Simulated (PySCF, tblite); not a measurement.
**C6H14FGaO: geometry, infrared bands and NMR shifts**

Wanted: the infrared bands and NMR shifts of C6H14FGaO (`C[O+](C)[GaH2-][C@H]1C[C@H](F)C1`), by calculation.

Programs: tblite 0.8.0 and PySCF 2.14.0, with density-fitted response routines of our own. Each step states its level of theory. These are calculated values for one molecule in the gas phase, unless marked as measured. Atoms are numbered from 0 throughout.

### 1 Starting geometry

23 atoms, charge 0, multiplicity 1; geometry from: force field or distance geometry start.

Bonds of the start (Å): C0–O1 1.40, O1–C2 1.40, O1–Ga3 1.82, Ga3–C4 2.01, C4–C5 1.52, C5–C6 1.51, C6–F7 1.37, C6–C8 1.53, C8–C4 1.52, C0–H9 1.09, C0–H10 1.12, C0–H11 1.10, C2–H12 1.09, C2–H13 1.13, C2–H14 1.11, Ga3–H15 1.61, Ga3–H16 1.60, C4–H17 1.10, C5–H18 1.10, C5–H19 1.11, C6–H20 1.12, C8–H21 1.09, C8–H22 1.10.

### 2 Geometry optimisation with GFN2-xTB

The job: settings as JSON, then the geometry in Å.

```
{"job": {"kind": "relax", "xc": "GFN2-xTB", "basis": "xTB"}, "charge": 0, "multiplicity": 1}
C      2.423800    -1.003000     0.639900
O      2.164600     0.210600    -0.018000
C      2.256000     1.291300     0.860800
Ga     0.548300     0.175200    -0.849000
C     -0.946100    -0.282600     0.421800
C     -2.100100     0.706900     0.426200
C     -2.465200     0.096900    -0.911500
F     -3.807400     0.067200    -1.173000
C     -1.896000    -1.196000    -0.333000
H      3.423000    -0.988700     1.086000
H      2.392600    -1.783100    -0.159500
H      1.600100    -1.178300     1.348900
H      3.221700     1.406300     1.344400
H      1.975100     2.194500     0.246900
H      1.460700     1.197100     1.623400
H      0.601600    -1.005200    -1.938300
H      0.299000     1.546300    -1.630900
H     -0.629500    -0.654200     1.407500
H     -1.832800     1.777700     0.409100
H     -2.827600     0.411700     1.206000
H     -1.825300     0.534400    -1.716900
H     -1.390500    -1.844300    -1.054700
H     -2.650800    -1.653600     0.320000
```

Started as:

```sh
$ OMP_NUM_THREADS=1 python probes_run.py task.json out
```

This one command runs all jobs of the session in turn.

What it wrote:

```text
step      E/eV     max force
  0    -813.98233    2.879
  1    -814.26188    2.131
  2    -814.52755    0.958
  3    -814.63515    0.576
  4    -814.68047    0.469
  5    -814.70980    0.367
  6    -814.73370    0.263
  7    -814.74847    0.207
  8    -814.75732    0.216
  9    -814.76489    0.205
 10    -814.77514    0.247
 11    -814.78681    0.242
 12    -814.79775    0.242
 13    -814.80698    0.250
 14    -814.81601    0.213
 15    -814.82556    0.251
 16    -814.83522    0.279
 17    -814.84430    0.263
 18    -814.85277    0.213
 19    -814.86122    0.224
 20    -814.86956    0.195
 21    -814.87670    0.182
 22    -814.88302    0.194
 23    -814.88987    0.164
 24    -814.89776    0.232
 25    -814.90608    0.229
 26    -814.91292    0.161
 27    -814.91729    0.125
 28    -814.92000    0.108
 29    -814.92201    0.090
 30    -814.92368    0.087
 31    -814.92519    0.088
 32    -814.92670    0.086
 33    -814.92836    0.090
 34    -814.93026    0.109
 35    -814.93239    0.112
 36    -814.93463    0.095
 37    -814.93666    0.086
 38    -814.93822    0.086
 39    -814.93947    0.110
 40    -814.94072    0.105
 41    -814.94203    0.085
 42    -814.94321    0.076
 43    -814.94423    0.076
 44    -814.94511    0.051
 45    -814.94597    0.051
 46    -814.94671    0.050
 47    -814.94752    0.062
 48    -814.94840    0.086
 49    -814.94955    0.099
 50    -814.95085    0.079
 51    -814.95206    0.073
 52    -814.95312    0.062
 53    -814.95423    0.070
 54    -814.95557    0.081
 55    -814.95698    0.086
 56    -814.95811    0.074
 57    -814.95891    0.060
 58    -814.95955    0.062
 59    -814.96003    0.058
 60    -814.96053    0.054
 61    -814.96093    0.038
 62    -814.96124    0.036
 63    -814.96154    0.043
 64    -814.96199    0.046
 65    -814.96241    0.042
 66    -814.96276    0.047
 67    -814.96304    0.041
 68    -814.96337    0.051
 69    -814.96375    0.046
 70    -814.96413    0.045
 71    -814.96448    0.039
 72    -814.96483    0.036
 73    -814.96520    0.044
 74    -814.96554    0.040
 75    -814.96584    0.038
 76    -814.96612    0.043
 77    -814.96643    0.041
 78    -814.96681    0.039
 79    -814.96710    0.027
 80    -814.96727    0.031
 81    -814.96744    0.026
 82    -814.96760    0.025
 83    -814.96778    0.029
 84    -814.96800    0.040
 85    -814.96831    0.049
 86    -814.96868    0.044
 87    -814.96908    0.044
 88    -814.96951    0.047
 89    -814.97001    0.063
 90    -814.97057    0.069
 91    -814.97103    0.058
 92    -814.97142    0.039
 93    -814.97166    0.036
 94    -814.97191    0.035
 95    -814.97221    0.040
 96    -814.97251    0.033
 97    -814.97273    0.033
 98    -814.97291    0.030
 99    -814.97312    0.034
100    -814.97339    0.036
101    -814.97368    0.034
102    -814.97397    0.035
103    -814.97426    0.036
104    -814.97455    0.048
105    -814.97495    0.057
106    -814.97545    0.055
107    -814.97619    0.045
108    -814.97658    0.048
109    -814.97706    0.039
110    -814.97734    0.036
111    -814.97761    0.034
112    -814.97790    0.041
113    -814.97817    0.040
114    -814.97847    0.044
115    -814.97869    0.037
116    -814.97885    0.030
117    -814.97896    0.030
118    -814.97913    0.026
119    -814.97927    0.026
120    -814.97941    0.023
121    -814.97953    0.023
122    -814.97963    0.023
123    -814.97973    0.020
124    -814.97983    0.019
125    -814.97994    0.019
126    -814.98005    0.021
127    -814.98015    0.029
128    -814.98026    0.029
129    -814.98036    0.021
130    -814.98041    0.014
131    -814.98045    0.013
132    -814.98047    0.013
133    -814.98051    0.013
134    -814.98055    0.018
135    -814.98059    0.018
136    -814.98062    0.012
137    -814.98066    0.013
138    -814.98070    0.015
139    -814.98074    0.016
140    -814.98077    0.013
141    -814.98078    0.008
```

Along the way: (not every step is listed)

```tsv
step	energy from step 0 (eV)	largest force (eV/Å)
0	0.0000	2.8795
1	-0.2795	2.1310
2	-0.5452	0.9579
3	-0.6528	0.5757
4	-0.6981	0.4692
5	-0.7275	0.3670
6	-0.7514	0.2634
7	-0.7661	0.2070
8	-0.7750	0.2158
20	-0.8872	0.1948
32	-0.9444	0.0862
44	-0.9628	0.0514
56	-0.9758	0.0737
68	-0.9810	0.0514
80	-0.9849	0.0309
92	-0.9891	0.0394
104	-0.9922	0.0479
116	-0.9965	0.0300
128	-0.9979	0.0290
136	-0.9983	0.0123
137	-0.9983	0.0133
138	-0.9984	0.0149
139	-0.9984	0.0158
140	-0.9984	0.0132
141	-0.9984	0.0083
```

Close pairs (by a distance rule), those that changed most:

```tsv
bond	before (Å)	after (Å)	change (Å)
O1–Ga3	1.818	2.131	+0.313
Ga3–H15	1.607	1.569	-0.038
C2–H13	1.128	1.090	-0.037
Ga3–C4	2.014	2.045	+0.031
Ga3–H16	1.598	1.568	-0.030
C4–C8	1.519	1.548	+0.029
C4–C5	1.520	1.547	+0.027
C0–H10	1.117	1.091	-0.027
```

The final coordinates are the input of the step that follows.

### 3 Infrared spectrum with GFN2-xTB

The job: settings as JSON, then the geometry in Å.

```
{"job": {"kind": "ir", "xc": "GFN2-xTB", "basis": "xTB"}, "charge": 0, "multiplicity": 1}
C      2.772346    -0.989243     0.758730
O      2.094928     0.185706     0.356170
C      2.490316     1.340810     1.071154
Ga     0.377411     0.102793    -0.901899
C     -1.217228    -0.366903     0.289008
C     -2.257091     0.776002     0.214560
C     -2.866187     0.040899    -0.972802
F     -4.238685     0.032785    -1.055351
C     -2.201731    -1.250887    -0.513646
H      3.848061    -0.889880     0.581932
H      2.373046    -1.801393     0.149774
H      2.592674    -1.200747     1.817608
H      3.551602     1.549324     0.902134
H      1.887288     2.164190     0.687010
H      2.307026     1.218780     2.143483
H      0.969448    -0.998037    -1.851036
H      0.526173     1.587372    -1.385050
H     -1.032443    -0.730623     1.307074
H     -1.888578     1.788452     0.018292
H     -2.945860     0.793138     1.059216
H     -2.484565     0.399420    -1.940138
H     -1.787726    -1.893332    -1.297532
H     -2.874977    -1.831640     0.117264
```

What it wrote:

```text
mode    cm-1     km/mol
  1     -14.7      0.09
  2       3.1      0.62
  3      34.2      0.90
  4      64.6      2.33
  5     116.6      2.41
  6     134.4      1.68
  7     167.4      3.64
  8     176.6      4.27
  9     201.9     19.29
 10     222.0      0.04
 11     262.4      4.86
 12     362.4      4.67
 13     411.6    117.61
 14     421.9     11.63
 15     453.8      7.92
 16     468.7     20.20
 17     487.6     80.67
 18     576.9    276.62
 19     641.9     11.99
 20     704.0    400.78
 21     862.5      3.94
 22     910.9     49.64
 23     925.4     68.07
 24     969.3     13.97
 25     976.7      0.13
 26    1010.1      8.74
 27    1020.0     19.31
 28    1061.7     10.78
 29    1084.0      2.48
 30    1116.7     76.31
 31    1117.7      0.86
 32    1121.8     51.87
 33    1145.5      7.11
 34    1147.5      6.32
 35    1187.7      0.27
 36    1203.2      1.00
 37    1213.8      7.99
 38    1218.2      1.36
 39    1235.0      2.41
 40    1237.4      2.38
 41    1303.3     64.85
 42    1392.0     13.22
 43    1398.3      0.97
 44    1446.5      0.02
 45    1452.8     18.40
 46    1459.4      2.11
 47    1466.1     11.53
 48    1473.3      3.95
 49    1474.8      3.14
 50    1588.3    253.59
 51    1636.6    662.56
 52    2859.4     48.14
 53    2876.4     68.86
 54    2911.1     55.02
 55    2915.8     37.55
 56    2941.6     49.51
 57    2943.2      0.94
 58    2950.3     12.22
 59    2951.4     34.22
 60    2986.7     21.35
 61    2990.6     76.23
 62    2996.7      6.54
 63    3001.4      5.58
```

Which atoms move in the most intense modes:

```tsv
cm⁻¹	km/mol	atoms
412	117.6	H15 37 %, H16 30 %
488	80.7	C4 47 %, Ga3 13 %
577	276.6	H16 47 %, H15 41 %
704	400.8	H16 50 %, H15 47 %
1117	76.3	C6 34 %, H20 16 %, F7 11 %, C4 10 %
1588	253.6	H15 52 %, H16 46 %
1637	662.6	H16 52 %, H15 46 %
2991	76.2	H19 67 %, H22 25 %
```

### 4 NMR shieldings: PBE0/pcSseg-1

Settings changed since step 3:

```diff
@@ -1,2 +1,2 @@
-{"job": {"kind": "ir", "xc": "GFN2-xTB", "basis": "xTB"}, "charge": 0, "multiplicity": 1}
+{"job": {"kind": "nmr", "xc": "PBE0", "basis": "pcSseg-1"}, "charge": 0, "multiplicity": 1}
 C      2.772346    -0.989243     0.758730
```

Method: GIAO PBE0/pcSseg-1 NMR shielding, non-relativistic, gas phase.

What it wrote:

```text
coarse grid: 83584 points
cycle   1  E = -2335.8258844529  dE =  3.513e-01  |g| = 1.110e+00  |ddm| = 4.165e+00
cycle   2  E = -2335.7392095824  dE =  8.667e-02  |g| = 1.348e+00  |ddm| = 1.345e+00
cycle   3  E = -2335.9548179794  dE = -2.156e-01  |g| = 1.224e-01  |ddm| = 8.317e-01
cycle   4  E = -2335.9568164801  dE = -1.999e-03  |g| = 6.275e-02  |ddm| = 1.034e-01
cycle   5  E = -2335.9574171789  dE = -6.007e-04  |g| = 9.493e-03  |ddm| = 4.306e-02
cycle   6  E = -2335.9574334730  dE = -1.629e-05  |g| = 2.682e-03  |ddm| = 1.180e-02
cycle   7  E = -2335.9574350965  dE = -1.624e-06  |g| = 7.781e-04  |ddm| = 3.069e-03
final grid: 178560 points
cycle   8  E = -2335.9574489863  dE =  1.081e-09  |g| = 1.058e-03  |ddm| = 2.725e-03
cycle   9  E = -2335.9574487628  dE =  2.235e-07  |g| = 1.448e-03  |ddm| = 2.132e-03
cycle  10  E = -2335.9574492449  dE = -4.821e-07  |g| = 7.733e-05  |ddm| = 1.217e-03
cycle  11  E = -2335.9574492462  dE = -1.288e-09  |g| = 1.983e-05  |ddm| = 8.159e-05
cycle  12  E = -2335.9574492462  dE = -6.730e-11  |g| = 4.140e-06  |ddm| = 1.441e-05
converged SCF energy = -2335.9574492462

GIAO shielding tensors (ppm)
atom      isotropic    diamagn.    paramagn.     s11        s22        s33       span
  0 C      122.370     244.735    -122.365     89.374     93.924    183.813     94.438
  1 O      333.728     404.847     -71.120    299.642    337.588    363.953     64.310
  2 C      122.177     244.826    -122.649     88.997     93.504    184.030     95.033
  3 Ga    1348.255    2640.952   -1292.697   1324.019   1352.293   1368.454     44.435
  4 C      178.095     247.460     -69.365    172.737    177.503    184.045     11.308
  5 C      146.647     249.647    -103.000    128.042    143.092    168.806     40.764
  6 C       98.041     258.803    -160.762     61.607     76.978    155.540     93.933
  7 F      347.553     464.526    -116.973    298.135    351.206    393.317     95.182
  8 C      148.031     251.187    -103.156    127.839    145.461    170.794     42.955
  9 H       28.228      27.846       0.381     24.554     25.205     34.924     10.370
 10 H       27.466      30.578      -3.112     22.630     26.810     32.957     10.327
 11 H       28.346      30.120      -1.774     24.504     26.071     34.462      9.959
 12 H       28.210      27.885       0.324     24.531     25.201     34.898     10.367
 13 H       27.451      30.664      -3.213     22.598     26.851     32.904     10.307
 14 H       28.342      30.160      -1.818     24.547     26.034     34.445      9.897
 15 H       26.612      31.462      -4.851     19.754     23.997     36.083     16.329
 16 H       26.660      31.675      -5.016     19.884     24.393     35.702     15.818
 17 H       30.220      34.276      -4.056     25.266     29.171     36.222     10.957
 18 H       29.037      31.508      -2.471     24.625     28.294     34.193      9.568
 19 H       29.065      30.912      -1.847     26.398     26.867     33.930      7.532
 20 H       26.959      32.169      -5.210     22.366     27.420     31.091      8.724
 21 H       29.182      31.107      -1.925     24.713     28.170     34.664      9.951
 22 H       29.120      30.841      -1.721     26.265     26.969     34.126      7.861
```

Wall time 59 s (1 thread of Arm Neoverse V2, shared host); peak memory 1.2 GiB.

Shifts follow as δ = σ(reference) − σ, with reference shieldings (ppm) from runs at the same level and on the same kind of geometry: ¹H TMS 31.72, ¹³C TMS 186.9, ¹⁹F CFCl3 170.9, ¹⁷O H2O 336.1. The references are single molecules in the gas phase, so shifts against H2O, NH3, PH3, H3PO4 or CFCl3 are not on the usual liquid scales and can be off by tens of ppm. Atoms listed in one row are averaged.

```tsv
atoms	environment	σ (ppm)	δ (ppm)
C6	sp3 CH bonded to F	98.0	88.9
C0, C2	methyl carbon bonded to O	122.3	64.7
C5, C8	sp3 CH2 in a ring	147.3	39.6
C4	sp3 CH bonded to Ga	178.1	8.8
H15, H16	hydrogen on a Ga bonded to C, O	26.64	5.08
H20	hydrogen on an sp3 CH bonded to F	26.96	4.76
H9, H10, H11, H12, H13, H14	hydrogen on a methyl carbon bonded to O	28.01	3.71
H19, H22	hydrogen on an sp3 CH2 in a ring	29.09	2.62
H18, H21	hydrogen on an sp3 CH2 in a ring	29.11	2.61
H17	hydrogen on an sp3 CH bonded to Ga	30.22	1.50
O1	donor oxygen of a Lewis adduct	333.7	2.4
Ga3	Ga bonded to C, O, 2 H	1348	–
F7	fluorine on an sp3 carbon	347.6	-176.6
```

Charges from the same density, by scheme (e):

```tsv
atoms	Mulliken	IAO	Hirshfeld	ESP fit
C0, C2	-0.02	-0.20	-0.02	-0.32
O1	-0.63	-0.29	-0.06	-0.07
Ga3	0.57	0.41	0.31	0.45
C4	-0.66	-0.39	-0.15	-0.12
C5, C8	-0.13	-0.28	-0.09	-0.33
C6	0.15	0.19	0.06	0.42
F7	-0.34	-0.33	-0.13	-0.32
```

Mayer bond orders: C0–O1 0.86, O1–C2 0.86, O1–Ga3 0.18, Ga3–C4 0.72, C4–C5 0.98, C5–C6 1.01, C6–F7 0.89, C6–C8 1.01, C8–C4 0.98.

Ring of atoms C4, C5, C6, C8: NICS(0) -4.9, NICS(1) -2.8, NICS(1)zz 0.4 ppm (means of both faces; NICS(1) differs between them: -4.9 and -0.6).

The two faces differ (NICS(1)zz 3.0 and -2.1 ppm).

### 5 Outcome

| quantity | value |
| --- | --- |
| strongest single infrared mode (GFN2-xTB) | 1637 cm⁻¹, 663 km/mol |
| zero-point energy (GFN2-xTB) | 113.1 kcal/mol |
| ¹³C shifts against TMS (PBE0/pcSseg-1, means over atoms taken as alike) | 88.9, 64.7, 39.6, 8.8 ppm |
| ¹H shifts against TMS (PBE0/pcSseg-1, means over atoms taken as alike) | 5.08, 4.76, 3.71, 2.62, 2.61, 1.50 ppm |
| ¹⁷O shifts against H2O (PBE0/pcSseg-1) | 2.4 ppm |
| ¹⁹F shifts against CFCl3 (PBE0/pcSseg-1) | -176.6 ppm |
| shieldings of Ga (PBE0/pcSseg-1) | Ga3 1348.3 ppm |

Over 141 steps the energy fell by 0.998 eV; of the close pairs, O1–Ga3 changed most, 1.818 to 2.131 Å. The lowest mode is slightly imaginary (15i cm⁻¹), a soft motion within the noise of the Hessian, so the minimum is not strictly shown. The strongest single mode, at 1637 cm⁻¹, moves mainly H16 and H15. GFN2-xTB is a fitted tight-binding method: band positions and strengths are rough. Its intensities can rank the bands wrongly. C6 (sp3 CH bonded to F) lies farthest downfield among carbon, at 88.9 ppm; deshielded by the electronegative neighbour. Spin-orbit coupling is left out, which matters for shieldings and couplings at and beside the heavy atoms.
